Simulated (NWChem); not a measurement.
## Atomisation of trans-1,3,3,3-tetrafluoropropene (C₃H₂F₄)

```xyz
9

F      2.8524    -0.0341     0.0689
C      1.5885     0.3134    -0.1395
C      0.5726    -0.4514     0.2534
C     -0.8496    -0.0612     0.0178
F     -1.4880    -0.9738    -0.7367
F     -1.5289     0.0290     1.1753
F     -0.9570     1.1260    -0.6075
H      1.4831     1.2718    -0.6555
H      0.7415    -1.4009     0.7659
```
Charge 0, spin multiplicity 1.

Program: NWChem. The geometry was optimised at B3LYP/def2-SVP, a minimum by its harmonic frequencies.

Basis set: def2-SVP. The atomisation energy is electronic alone: no zero-point, thermal, spin-orbit or counterpoise terms. No value is extrapolated to the basis-set limit. Free atoms are single determinants with multiplicities F 2, C 3, H 2.

B3LYP has NWChem's definition, with VWN1-RPA local correlation. No SCF solution was tested for a lower state. Open-shell Hartree-Fock references start from PBE0 orbitals.

Problem. Order these methods by the atomisation energy they give, lowest first: HF, LDA (SVWN5), B3LYP, PBE0.

Solution. HF (643.8 kcal/mol), B3LYP (923.2 kcal/mol), PBE0 (936.8 kcal/mol), LDA (SVWN5) (1128.5 kcal/mol)
